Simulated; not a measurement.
## FH4OPSi, SMILES F[SiH2]OP: a rigid scan of one bond angle, step by step

Computed with the Python package of the program (0.2.0).

Typed at the interpreter:
```pycon
>>> from dataclasses import dataclass
>>> import dft as az
>>> from ase import Atoms
>>> @dataclass
... class Options:
...     basis_set: str = "def2-SVP"
...     functional: str = "r2scan"
...     force_tol: float = 0.02
...
>>> settings = Options()
>>> atoms = Atoms(["F", "Si", "O", "P", "H", "H", "H", "H"], positions=[
...     [-1.7489, 1.7193, -0.4925],
...     [-0.4295, 1.0986, -0.0033],
...     [-0.3787, -0.4472, -0.6131],
...     [1.0487, -1.2342, -0.1078],
...     [0.7096, 1.9173, -0.5192],
...     [-0.4278, 1.1096, 1.484],
...     [0.473, -1.8192, 1.0818],
...     [0.8458, -2.4014, -0.8857],
... ])
>>> # relax first, so that the scan starts from a minimum
>>> first = (
...     az.Crystal.molecule_from_ase(atoms).calculation()
...     .basis(gaussian=settings.basis_set)
...     .functional(settings.functional)
...     .relax(force_tolerance=settings.force_tol, max_steps=80)
... )
>>> atoms.positions = first.run().report["positions_ang"]
>>> rows = []
>>> for angle in [85, 95, 105, 115, 125, 140, 160]:
...     bent = atoms.copy()
...     bent.set_angle(1, 2, 3, angle, indices=[3, 6, 7])
...     base = az.Crystal.molecule_from_ase(bent).calculation()
...     base = base.basis(gaussian=settings.basis_set).functional(settings.functional)
...     rows.append((angle, base.run().report["free_energy_ev"]))
...
>>> floor = min(e for _, e in rows)
>>> for angle, e in rows:
...     print(f"angle Si1-O2-P3 = {angle:3d} deg   {1000 * (e - floor):9.1f} meV")
...
angle Si1-O2-P3 =  85 deg      1463.2 meV
angle Si1-O2-P3 =  95 deg       634.9 meV
angle Si1-O2-P3 = 105 deg       237.4 meV
angle Si1-O2-P3 = 115 deg        59.1 meV
angle Si1-O2-P3 = 125 deg         0.0 meV
angle Si1-O2-P3 = 140 deg        24.9 meV
angle Si1-O2-P3 = 160 deg       125.0 meV
```

The scan is rigid, and the energies are electronic, in a modest basis. The zero is the lowest point of the grid, which needn't be the minimum. Finished in 120 s on 1 thread of Arm Neoverse V2 (shared host), peak memory 0.23 GiB.
